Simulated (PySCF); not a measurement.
# CH₉BNP: core binding energies at several levels of theory, part 3 of 3

PySCF 2.14.0. Atoms count from 0. Earlier steps stand in the parts before.

### Step 9. X-ray photoelectron lines: SCAN, X2C

The job: settings as JSON, then the geometry in Å.

```
{"job": {"kind": "xps", "basis": "def2-TZVP"}, "charge": 0, "multiplicity": 1}
C     -1.437768     0.559923     0.562040
N     -0.151956     0.487812    -0.139492
B      1.015963    -0.321140     0.654049
P      2.510423    -0.470997    -0.638304
H     -1.792849    -0.461620     0.745618
H     -1.280279     1.045682     1.533120
H     -2.187131     1.118403    -0.018017
H     -0.261080     0.043834    -1.055603
H      0.191444     1.429998    -0.338645
H      1.231721     0.316445     1.673716
H      0.551261    -1.432990     0.866393
H      3.428625     0.494405    -0.121743
H      3.174769    -1.581995    -0.044902
```

Level: delta-SCF UKS SCAN, def2-TZVP on the ionised atom, pcseg-1 elsewhere, spin-free X2C.

Output:

```text
ground state, core basis on atom 0 (C), 122 functions
  cycle   1  E = -465.14070239  |g| = 3.81e-01
  cycle   2  E = -465.13615361  |g| = 4.16e-01
  cycle   3  E = -465.19242464  |g| = 5.63e-02
  cycle   4  E = -465.19343806  |g| = 2.34e-02
  cycle   5  E = -465.19359426  |g| = 7.51e-03
  cycle   6  E = -465.19360921  |g| = 1.79e-03
  cycle   7  E = -465.19360642  |g| = 5.11e-04
  cycle   8  E = -465.19360630  |g| = 1.75e-04
  E(ground) = -465.22127534 Eh
hole in C 1s of atom 0
  cycle   1  E = -453.88822263  |g| = 1.46e+00
  cycle   2  E = -451.00650412  |g| = 2.38e+00
  cycle   3  E = -454.11467182  |g| = 7.30e-01
  cycle   4  E = -454.37501623  |g| = 3.36e-01
  cycle   5  E = -454.41686701  |g| = 1.32e-01
  cycle   6  E = -454.42352799  |g| = 3.80e-02
  cycle   7  E = -454.42445265  |g| = 7.41e-03
  cycle   8  E = -454.42449484  |g| = 2.93e-03
  cycle   9  E = -454.42450216  |g| = 1.67e-03
  cycle  10  E = -454.42450522  |g| = 8.78e-04
  cycle  11  E = -454.42450567  |g| = 2.53e-04
  E(ion) = -454.45080522 Eh   <S^2> = 0.7689   hole on atom = 1.000   binding energy = 293.079 eV
ground state, core basis on atom 1 (N), 122 functions
  cycle   1  E = -465.20399401  |g| = 2.02e-02
  cycle   2  E = -465.20395646  |g| = 2.25e-02
  cycle   3  E = -465.20408391  |g| = 2.41e-03
  cycle   4  E = -465.20408304  |g| = 1.34e-03
  cycle   5  E = -465.20408335  |g| = 2.97e-04
  E(ground) = -465.23017981 Eh
hole in N 1s of atom 1
  cycle   1  E = -449.53028662  |g| = 1.81e+00
  cycle   2  E = -447.23542342  |g| = 2.43e+00
  cycle   3  E = -449.97381782  |g| = 6.16e-01
  cycle   4  E = -450.16312551  |g| = 2.33e-01
  cycle   5  E = -450.19767094  |g| = 1.01e-01
  cycle   6  E = -450.20481365  |g| = 1.90e-02
  cycle   7  E = -450.20504654  |g| = 7.09e-03
  cycle   8  E = -450.20508172  |g| = 1.96e-03
  cycle   9  E = -450.20508406  |g| = 7.91e-04
  cycle  10  E = -450.20508497  |g| = 2.70e-04
  E(ion) = -450.23023104 Eh   <S^2> = 0.7645   hole on atom = 1.000   binding energy = 408.169 eV
ground state, core basis on atom 2 (B), 122 functions
  cycle   1  E = -465.18568057  |g| = 2.95e-02
  cycle   2  E = -465.18553538  |g| = 3.21e-02
  cycle   3  E = -465.18584287  |g| = 5.53e-03
  cycle   4  E = -465.18585701  |g| = 1.47e-03
  cycle   5  E = -465.18585775  |g| = 3.76e-04
  E(ground) = -465.21543873 Eh
hole in B 1s of atom 2
  cycle   1  E = -457.62405967  |g| = 1.15e+00
  cycle   2  E = -456.80421108  |g| = 1.50e+00
  cycle   3  E = -457.96068654  |g| = 3.44e-01
  cycle   4  E = -458.03133968  |g| = 9.97e-02
  cycle   5  E = -458.03795338  |g| = 3.17e-02
  cycle   6  E = -458.03845886  |g| = 1.29e-02
  cycle   7  E = -458.03854505  |g| = 4.32e-03
  cycle   8  E = -458.03856366  |g| = 2.02e-03
  cycle   9  E = -458.03856924  |g| = 9.95e-04
  cycle  10  E = -458.03856859  |g| = 2.63e-04
  E(ion) = -458.07010932 Eh   <S^2> = 0.7711   hole on atom = 1.000   binding energy = 194.434 eV
ground state, core basis on atom 3 (P), 124 functions
  cycle   1  E = -465.21042556  |g| = 3.08e-02
  cycle   2  E = -465.21033843  |g| = 3.21e-02
  cycle   3  E = -465.21072077  |g| = 5.50e-03
  cycle   4  E = -465.21072288  |g| = 1.02e-03
  cycle   5  E = -465.21072319  |g| = 3.34e-04
  E(ground) = -465.20850467 Eh
hole in P 1s of atom 3
  cycle   1  E = -385.08379833  |g| = 3.19e+00
  cycle   2  E = -385.37550954  |g| = 1.64e+00
  cycle   3  E = -385.89853346  |g| = 5.68e-01
  cycle   4  E = -386.08701868  |g| = 1.49e-01
  cycle   5  E = -386.10019807  |g| = 4.51e-02
  cycle   6  E = -386.10126075  |g| = 1.04e-02
  cycle   7  E = -386.10129801  |g| = 5.85e-03
  cycle   8  E = -386.10131613  |g| = 7.56e-04
  cycle   9  E = -386.10131643  |g| = 4.74e-04
  E(ion) = -386.10119453 Eh   <S^2> = 0.7518   hole on atom = 1.000   binding energy = 2152.620 eV
hole in P 2p of atom 3
  cycle   1  E = -459.83543108  |g| = 1.33e+00
  cycle   2  E = -459.80694220  |g| = 1.01e+00
  cycle   3  E = -460.17887275  |g| = 2.30e-01
  cycle   4  E = -460.21211000  |g| = 7.00e-02
  cycle   5  E = -460.21478700  |g| = 2.35e-02
  cycle   6  E = -460.21505000  |g| = 7.96e-03
  cycle   7  E = -460.21507863  |g| = 3.83e-03
  cycle   8  E = -460.21508726  |g| = 9.50e-04
  cycle   9  E = -460.21508767  |g| = 5.96e-04
  cycle  10  E = -460.21508885  |g| = 1.98e-04
  E(ion) = -460.22601924 Eh   <S^2> = 0.7535   hole on atom = 1.002   binding energy = 135.580 eV
  2p3/2 = 135.371 eV   2p1/2 = 136.247 eV
```

It took 28 s on 1 thread of Arm Neoverse V1, shared host; peak memory 0.45 GiB.

The holes in one table. −ε is the ground-state orbital energy:

```
     hole  stands for                       environment  ΔSCF (eV; 2p as the shell's mean)  −ε (eV)   ⟨S²⟩
C1s on C0          C0         methyl carbon bonded to N                             293.08    275.3  0.769
N1s on N1          N1  donor nitrogen of a Lewis adduct                             408.17    388.3  0.765
B1s on B2          B2         boron bonded to N, P, 2 H                             194.43    178.8  0.771
P1s on P3          P3       phosphorus bonded to B, 2 H                            2152.62   2092.4  0.752
P2p on P3          P3       phosphorus bonded to B, 2 H                             135.66    124.5  0.754
```

With the spin-orbit splitting: P3 2p3/2 135.37, 2p1/2 136.25 eV. The table gives each 2p level as the mean over the whole 2p shell (two parts 2p3/2, one part 2p1/2), which differs a little from the single hole in the log.

### Step 10. X-ray photoelectron lines: SCAN, non-relativistic

Settings changed since step 9:

```diff
@@ -1,2 +1,2 @@
-{"job": {"kind": "xps", "basis": "def2-TZVP"}, "charge": 0, "multiplicity": 1}
+{"job": {"kind": "xps", "x2c": false}, "charge": 0, "multiplicity": 1}
 C     -1.437768     0.559923     0.562040
```

Method: delta-SCF UKS SCAN, pcX-2 on the ionised atom, pcseg-1 elsewhere, non-relativistic.

Output:

```text
ground state, core basis on atom 0 (C), 136 functions
  cycle   1  E = -464.35392817  |g| = 3.82e-01
  cycle   2  E = -464.34986159  |g| = 4.11e-01
  cycle   3  E = -464.40457229  |g| = 5.77e-02
  cycle   4  E = -464.40560016  |g| = 2.51e-02
  cycle   5  E = -464.40578292  |g| = 8.03e-03
  cycle   6  E = -464.40579896  |g| = 1.89e-03
  cycle   7  E = -464.40579963  |g| = 5.13e-04
  cycle   8  E = -464.40580020  |g| = 1.81e-04
  E(ground) = -464.43344997 Eh
hole in C 1s of atom 0
  cycle   1  E = -453.10216234  |g| = 1.50e+00
  cycle   2  E = -450.14650633  |g| = 2.56e+00
  cycle   3  E = -453.38004866  |g| = 6.89e-01
  cycle   4  E = -453.60453244  |g| = 3.40e-01
  cycle   5  E = -453.64676643  |g| = 1.31e-01
  cycle   6  E = -453.65327115  |g| = 3.41e-02
  cycle   7  E = -453.65399131  |g| = 8.49e-03
  cycle   8  E = -453.65404594  |g| = 3.01e-03
  cycle   9  E = -453.65405505  |g| = 1.69e-03
  cycle  10  E = -453.65405712  |g| = 9.26e-04
  cycle  11  E = -453.65405777  |g| = 2.83e-04
  E(ion) = -453.68063307 Eh   <S^2> = 0.7705   hole on atom = 1.000   binding energy = 292.599 eV
ground state, core basis on atom 1 (N), 136 functions
  cycle   1  E = -464.41705344  |g| = 4.74e-02
  cycle   2  E = -464.41701474  |g| = 2.21e-02
  cycle   3  E = -464.41706338  |g| = 1.70e-02
  cycle   4  E = -464.41712845  |g| = 2.03e-03
  cycle   5  E = -464.41713004  |g| = 2.55e-04
  E(ground) = -464.44313227 Eh
hole in N 1s of atom 1
  cycle   1  E = -448.74915650  |g| = 1.86e+00
  cycle   2  E = -446.40616022  |g| = 2.62e+00
  cycle   3  E = -449.24599442  |g| = 5.65e-01
  cycle   4  E = -449.38169903  |g| = 2.75e-01
  cycle   5  E = -449.43571311  |g| = 9.77e-02
  cycle   6  E = -449.44248290  |g| = 2.20e-02
  cycle   7  E = -449.44277480  |g| = 8.32e-03
  cycle   8  E = -449.44282059  |g| = 2.06e-03
  cycle   9  E = -449.44282428  |g| = 9.35e-04
  cycle  10  E = -449.44282490  |g| = 2.79e-04
  E(ion) = -449.46812900 Eh   <S^2> = 0.7658   hole on atom = 1.000   binding energy = 407.491 eV
ground state, core basis on atom 2 (B), 136 functions
  cycle   1  E = -464.39706928  |g| = 4.03e-02
  cycle   2  E = -464.39694037  |g| = 3.12e-02
  cycle   3  E = -464.39718780  |g| = 1.21e-02
  cycle   4  E = -464.39723260  |g| = 1.27e-03
  cycle   5  E = -464.39723352  |g| = 4.15e-04
  E(ground) = -464.42750763 Eh
hole in B 1s of atom 2
  cycle   1  E = -456.83750626  |g| = 1.18e+00
  cycle   2  E = -455.91887774  |g| = 1.67e+00
  cycle   3  E = -457.20942306  |g| = 2.97e-01
  cycle   4  E = -457.25596517  |g| = 1.18e-01
  cycle   5  E = -457.26485826  |g| = 3.41e-02
  cycle   6  E = -457.26534779  |g| = 1.51e-02
  cycle   7  E = -457.26545295  |g| = 5.66e-03
  cycle   8  E = -457.26547672  |g| = 2.05e-03
  cycle   9  E = -457.26548180  |g| = 1.11e-03
  cycle  10  E = -457.26548330  |g| = 2.81e-04
  E(ion) = -457.29683250 Eh   <S^2> = 0.7753   hole on atom = 1.000   binding energy = 194.036 eV
ground state, core basis on atom 3 (P), 147 functions
  cycle   1  E = -464.43541481  |g| = 4.18e-02
  cycle   2  E = -464.43532666  |g| = 3.90e-02
  cycle   3  E = -464.43565228  |g| = 5.26e-03
  cycle   4  E = -464.43565865  |g| = 1.57e-03
  cycle   5  E = -464.43566099  |g| = 3.71e-04
  E(ground) = -464.43366437 Eh
hole in P 1s of atom 3
  cycle   1  E = -384.55306714  |g| = 4.68e+00
  cycle   2  E = -384.89288088  |g| = 2.07e+00
  cycle   3  E = -385.41784193  |g| = 7.08e-01
  cycle   4  E = -385.65719397  |g| = 2.43e-01
  cycle   5  E = -385.69052113  |g| = 5.44e-02
  cycle   6  E = -385.69162405  |g| = 2.42e-02
  cycle   7  E = -385.69186003  |g| = 9.81e-03
  cycle   8  E = -385.69190261  |g| = 2.41e-03
  cycle   9  E = -385.69190599  |g| = 7.30e-04
  cycle  10  E = -385.69190659  |g| = 1.77e-04
  E(ion) = -385.69070349 Eh   <S^2> = 0.7520   hole on atom = 1.000   binding energy = 2142.705 eV
hole in P 2p of atom 3
  cycle   1  E = -459.06538648  |g| = 1.38e+00
  cycle   2  E = -459.03880682  |g| = 1.11e+00
  cycle   3  E = -459.42512854  |g| = 2.09e-01
  cycle   4  E = -459.44850622  |g| = 8.13e-02
  cycle   5  E = -459.45176604  |g| = 2.87e-02
  cycle   6  E = -459.45208848  |g| = 1.22e-02
  cycle   7  E = -459.45215758  |g| = 4.65e-03
  cycle   8  E = -459.45216767  |g| = 1.09e-03
  cycle   9  E = -459.45216903  |g| = 7.19e-04
  cycle  10  E = -459.45216849  |g| = 1.94e-04
  E(ion) = -459.46216917 Eh   <S^2> = 0.7537   hole on atom = 1.002   binding energy = 135.281 eV
  2p3/2 = 135.066 eV   2p1/2 = 135.948 eV
```

It took 28 s on 1 thread of Arm Neoverse V1, shared host; peak memory 0.5 GiB.

Binding energies by hole, beside the orbital energy of the ground state; the difference holds orbital relaxation and, for a density functional, its self-interaction error:

```
     hole  stands for                       environment  ΔSCF (eV; 2p as the shell's mean)  −ε (eV)   ⟨S²⟩
C1s on C0          C0         methyl carbon bonded to N                             292.60    275.3  0.771
N1s on N1          N1  donor nitrogen of a Lewis adduct                             407.49    388.2  0.766
B1s on B2          B2         boron bonded to N, P, 2 H                             194.04    178.8  0.775
P1s on P3          P3       phosphorus bonded to B, 2 H                            2142.71   2085.7  0.752
P2p on P3          P3       phosphorus bonded to B, 2 H                             135.36    124.4  0.754
```

With the spin-orbit splitting: P3 2p3/2 135.07, 2p1/2 135.95 eV. The table gives each 2p level as the mean over the whole 2p shell (two parts 2p3/2, one part 2p1/2), which differs a little from the single hole in the log.

### Step 11. Summary of results

The summary covers parts 1 to 3.

| quantity | value |
| --- | --- |
| point group | C1 |
| rotational constants (main isotopes) | 19.84, 2.18, 2.08 GHz |
| C1s binding energies, SCAN/pcX-2 | C0 292.70 eV |
| N1s binding energies, SCAN/pcX-2 | N1 407.70 eV |
| B1s binding energies, SCAN/pcX-2 | B2 194.08 eV |
| P1s binding energies, SCAN/pcX-2 | P3 2148.55 eV |
| P2p binding energies, SCAN/pcX-2 | P3 135.31 eV |
| C1s binding energies, B3LYP/pcX-2 | C0 292.81 eV |
| N1s binding energies, B3LYP/pcX-2 | N1 407.61 eV |
| B1s binding energies, B3LYP/pcX-2 | B2 194.30 eV |
| P1s binding energies, B3LYP/pcX-2 | P3 2146.82 eV |
| P2p binding energies, B3LYP/pcX-2 | P3 135.15 eV |
| C1s binding energies, PBE0/pcX-2 | C0 292.23 eV |
| N1s binding energies, PBE0/pcX-2 | N1 407.20 eV |
| B1s binding energies, PBE0/pcX-2 | B2 193.67 eV |
| P1s binding energies, PBE0/pcX-2 | P3 2146.10 eV |
| P2p binding energies, PBE0/pcX-2 | P3 134.90 eV |
| C1s binding energies, PBE/pcX-2 | C0 291.78 eV |
| N1s binding energies, PBE/pcX-2 | N1 406.80 eV |
| B1s binding energies, PBE/pcX-2 | B2 193.33 eV |
| P1s binding energies, PBE/pcX-2 | P3 2144.90 eV |
| P2p binding energies, PBE/pcX-2 | P3 134.58 eV |
| C1s binding energies, HF/pcX-2 | C0 292.74 eV |
| N1s binding energies, HF/pcX-2 | N1 407.38 eV |
| B1s binding energies, HF/pcX-2 | B2 193.92 eV |
| P1s binding energies, HF/pcX-2 | P3 2149.39 eV |
| P2p binding energies, HF/pcX-2 | P3 134.68 eV |
| C1s binding energies, SCAN/pcX-1 | C0 292.71 eV |
| N1s binding energies, SCAN/pcX-1 | N1 407.76 eV |
| B1s binding energies, SCAN/pcX-1 | B2 194.06 eV |
| P1s binding energies, SCAN/pcX-1 | P3 2148.57 eV |
| P2p binding energies, SCAN/pcX-1 | P3 135.42 eV |
| C1s binding energies, SCAN/def2-TZVP | C0 293.08 eV |
| N1s binding energies, SCAN/def2-TZVP | N1 408.17 eV |
| B1s binding energies, SCAN/def2-TZVP | B2 194.43 eV |
| P1s binding energies, SCAN/def2-TZVP | P3 2152.62 eV |
| P2p binding energies, SCAN/def2-TZVP | P3 135.66 eV |
| C1s binding energies, SCAN/pcX-2, non-relativistic | C0 292.60 eV |
| N1s binding energies, SCAN/pcX-2, non-relativistic | N1 407.49 eV |
| B1s binding energies, SCAN/pcX-2, non-relativistic | B2 194.04 eV |
| P1s binding energies, SCAN/pcX-2, non-relativistic | P3 2142.71 eV |
| P2p binding energies, SCAN/pcX-2, non-relativistic | P3 135.36 eV |

In words: Relaxing lowered the energy by 0.234 eV in 9 steps; the close pair that moved most is P3–H12, from 1.334 to 1.424 Å. No frequency check was run at this level, so the end point may be a saddle.
